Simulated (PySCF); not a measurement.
# MnH₆O₆: ligand-field states, part 2 of 2

PySCF 2.14.0. Atoms count from 0. Earlier steps stand in the parts before.

## Step 7: Ligand-field states: state-averaged CASSCF (bond length × 1.05)

Job settings and geometry (Å):

```
{"job": {"kind": "lf", "basis": {"metal": "x2c-TZVPall", "ligand": "x2c-SVPall"}, "nevpt": true, "reuse": true}, "charge": 0, "metal": "Mn", "open_shell": "d1"}
Mn     0.000000     0.000000     0.000000
O      0.000000     0.000000     1.790300
H      0.800000     0.000000     2.330300
O      0.000000     0.000000    -1.790300
H     -0.800000     0.000000    -2.330300
O      1.790300     0.000000     0.000000
H      2.330300     0.800000     0.000000
O     -1.790300     0.000000     0.000000
H     -2.330300    -0.800000     0.000000
O      0.000000     1.790300     0.000000
H      0.000000     2.330300     0.800000
O     -0.000000    -1.790300     0.000000
H     -0.000000    -2.330300    -0.800000
```

Method: state-averaged CASSCF of the metal d shell, SC-NEVPT2 on the averaged canonical orbitals, state-interaction spin-orbit coupling.

Output:

```text
basis functions 162, electrons 79, active (1e, 5o)
start from the orbitals of the previous structure
stage 1: DIIS on the effective Fock matrix, level shift 0.30
cycle   1  E = -1607.5987548834  dE = -1.608e+03  max|g| = 4.264e+00
cycle   2  E = -1609.1116366881  dE = -1.513e+00  max|g| = 5.515e-01
cycle   3  E = -1608.2076915001  dE =  9.039e-01  max|g| = 9.607e-01
cycle   4  E = -1609.0550622707  dE = -8.474e-01  max|g| = 3.001e-01
cycle   5  E = -1609.2254282258  dE = -1.704e-01  max|g| = 1.233e-01
cycle   6  E = -1609.2736879546  dE = -4.826e-02  max|g| = 1.263e-01
cycle   7  E = -1608.6892240029  dE =  5.845e-01  max|g| = 1.046e+00
cycle   8  E = -1606.7475380480  dE =  1.942e+00  max|g| = 2.373e+00
cycle   9  E = -1605.0904550658  dE =  1.657e+00  max|g| = 3.146e+00
cycle  10  E = -1604.2892530527  dE =  8.012e-01  max|g| = 3.350e+00
...
cycle  30  E = -1609.2860876641  dE = -1.199e-06  max|g| = 3.368e-04
cycle  31  E = -1609.2860880859  dE = -4.219e-07  max|g| = 2.833e-04
cycle  32  E = -1609.2860882939  dE = -2.079e-07  max|g| = 1.375e-04
cycle  33  E = -1609.2860884012  dE = -1.073e-07  max|g| = 1.025e-04
cycle  34  E = -1609.2860884549  dE = -5.367e-08  max|g| = 2.155e-04
cycle  36  E = -1609.2860884770  dE = -2.209e-08  max|g| = 1.179e-04
cycle  37  E = -1609.2860884927  dE = -1.571e-08  max|g| = 2.920e-05
cycle  38  E = -1609.2860884979  dE = -5.238e-09  max|g| = 3.541e-05
cycle  39  E = -1609.2860885000  dE = -2.085e-09  max|g| = 2.757e-05
cycle  40  E = -1609.2860885009  dE = -9.234e-10  max|g| = 1.058e-05
cycle  41  E = -1609.2860885013  dE = -3.486e-10  max|g| = 4.283e-06
converged average energy = -1609.2860885013

 mult deg   label        CASSCF/cm-1   NEVPT2/cm-1
   2   2   2Eg                 0.0           0.0
   2   1   2Ag              1033.8         110.4
   2   2   2Eg             31752.8       30814.4

spin-orbit levels / cm-1
      0.00  x2  2Eg 1.00
    125.95  x2  2Ag 0.59 2Eg 0.41
    558.69  x2  2Eg 0.59 2Ag 0.41
  30989.64  x2  2Eg 1.00
  31035.05  x2  2Eg 1.00
```

Run time: 13 s. Hardware: 1 thread of Intel Xeon Platinum 8488C, shared host; peak memory 0.38 GiB.

Warnings kept with the result: strongly covalent, metal-shell active space is small for this complex.

Key values:

```tsv
quantity	value
spin-orbit constant ζ	293 cm⁻¹
```

Powder susceptibility:

```tsv
T (K)	χT (cm³ K/mol)	μ(eff)
2	0.002	0.12
20	0.018	0.38
100	0.093	0.86
300	0.262	1.45
```

## Step 8: Ligand-field states: state-averaged CASSCF (bond length × 1.09)

Job settings and geometry (Å):

```
{"job": {"kind": "lf", "basis": {"metal": "x2c-TZVPall", "ligand": "x2c-SVPall"}, "nevpt": true, "reuse": true}, "charge": 0, "metal": "Mn", "open_shell": "d1"}
Mn     0.000000     0.000000     0.000000
O      0.000000     0.000000     1.858500
H      0.800000     0.000000     2.398500
O      0.000000     0.000000    -1.858500
H     -0.800000     0.000000    -2.398500
O      1.858500     0.000000     0.000000
H      2.398500     0.800000     0.000000
O     -1.858500     0.000000     0.000000
H     -2.398500    -0.800000     0.000000
O      0.000000     1.858500     0.000000
H      0.000000     2.398500     0.800000
O     -0.000000    -1.858500     0.000000
H     -0.000000    -2.398500    -0.800000
```

Level: state-averaged CASSCF of the metal d shell, SC-NEVPT2 on the averaged canonical orbitals, state-interaction spin-orbit coupling.

Output:

```text
basis functions 162, electrons 79, active (1e, 5o)
start from the orbitals of the previous structure
stage 1: DIIS on the effective Fock matrix, level shift 0.30
cycle   1  E = -1607.2857533876  dE = -1.607e+03  max|g| = 3.762e+00
cycle   2  E = -1608.9306285065  dE = -1.645e+00  max|g| = 8.149e-01
cycle   3  E = -1607.6664475342  dE =  1.264e+00  max|g| = 1.129e+00
cycle   4  E = -1608.9660248397  dE = -1.300e+00  max|g| = 3.495e-01
cycle   5  E = -1608.2635450596  dE =  7.025e-01  max|g| = 1.250e+00
cycle   6  E = -1606.1472926344  dE =  2.116e+00  max|g| = 2.442e+00
cycle   7  E = -1603.9516429929  dE =  2.196e+00  max|g| = 2.547e+00
cycle   8  E = -1603.3950636509  dE =  5.566e-01  max|g| = 3.437e+00
cycle   9  E = -1603.5305600028  dE = -1.355e-01  max|g| = 3.119e+00
cycle  10  E = -1603.6395871657  dE = -1.090e-01  max|g| = 2.879e+00
...
cycle  37  E = -1609.2623342801  dE = -3.100e-06  max|g| = 8.620e-04
cycle  38  E = -1609.2623356427  dE = -1.363e-06  max|g| = 5.037e-04
cycle  39  E = -1609.2623359247  dE = -2.820e-07  max|g| = 6.462e-04
cycle  40  E = -1609.2623361238  dE = -1.991e-07  max|g| = 3.475e-04
cycle  41  E = -1609.2623362261  dE = -1.023e-07  max|g| = 1.099e-04
cycle  42  E = -1609.2623362533  dE = -2.718e-08  max|g| = 4.649e-05
cycle  43  E = -1609.2623362725  dE = -1.919e-08  max|g| = 5.642e-05
cycle  44  E = -1609.2623362784  dE = -5.863e-09  max|g| = 3.968e-05
cycle  45  E = -1609.2623362811  dE = -2.769e-09  max|g| = 1.343e-05
cycle  46  E = -1609.2623362820  dE = -8.936e-10  max|g| = 1.001e-05
cycle  47  E = -1609.2623362824  dE = -3.670e-10  max|g| = 5.469e-06
converged average energy = -1609.2623362824

 mult deg   label        CASSCF/cm-1   NEVPT2/cm-1
   2   2   2Eg                 0.0           0.0
   2   1   2Ag              1588.3        1360.8
   2   2   2Eg             31526.3       26776.0

spin-orbit levels / cm-1
      0.00  x2  2Eg 1.00
    367.10  x2  2Eg 0.97 2Ag 0.03
   1601.46  x2  2Ag 0.97 2Eg 0.03
  26960.00  x2  2Eg 1.00
  27010.31  x2  2Eg 1.00
```

Wall time 15 s (1 thread of Intel Xeon Platinum 8488C, shared host); peak memory 0.37 GiB.

Warnings kept with the result: an active orbital is not mainly the metal shell.

An active orbital is only 49 % metal, under the run's own bar for a metal shell, so levels, ζ, ground spin and magnetism of this run may not be those of the metal's shell and are not read here.

## Step 9: Ligand field across the series

From the NEVPT2 states (cm⁻¹; the spread is that of the fitted one-electron ligand-field levels):

```tsv
step	setting	ground state	next state	orbital spread	ζ	μ(eff), 300 K
2	as given	2Ag	2Eg at 213	36565	300	1.48
3	bond length × 0.92	2Ag	2Eg at 126	49370	308	1.47
4	bond length × 0.95	2Ag	2Eg at 162	44002	306	1.47
5	bond length × 0.98	2Ag	2Eg at 198	39316	303	1.48
6	bond length × 1.02	2Ag	2Eg at 199	34083	298	1.48
7	bond length × 1.05	2Eg	2Ag at 110	30814	293	1.45
```

## Step 10: Summary of results

This closing draws on all 2 parts.

```
                                                         quantity       value
            spin-orbit constant ζ (step 2, state-averaged CASSCF)    300 cm⁻¹
ground multiplicity, μ(eff) at 300 K (step 2, 6 donors at 1.71 Å)  2, 1.48 μB
ground multiplicity, μ(eff) at 300 K (step 3, 6 donors at 1.57 Å)  2, 1.47 μB
ground multiplicity, μ(eff) at 300 K (step 4, 6 donors at 1.62 Å)  2, 1.47 μB
ground multiplicity, μ(eff) at 300 K (step 5, 6 donors at 1.67 Å)  2, 1.48 μB
ground multiplicity, μ(eff) at 300 K (step 6, 6 donors at 1.74 Å)  2, 1.48 μB
ground multiplicity, μ(eff) at 300 K (step 7, 6 donors at 1.79 Å)  2, 1.45 μB
```

In step 2 ζ is 58 % of the free ion's 518 cm⁻¹: an effective value, diluted by mixing with the ligands. In step 2, χT goes from 0.08 at 2 K to 0.27 cm³ K/mol at 300 K, as higher levels fill or mix in. Step 8 is set aside: its active space failed the test for the metal's shell. The spread of the ligand-field levels runs from 30814 cm⁻¹ (bond length × 1.05) to 49370 cm⁻¹ (bond length × 0.92); μ(eff) at 300 K: 1.45 to 1.48 μB. The bonding is strongly covalent, and an active space of the metal's shell alone is small for it, so these values are rough.
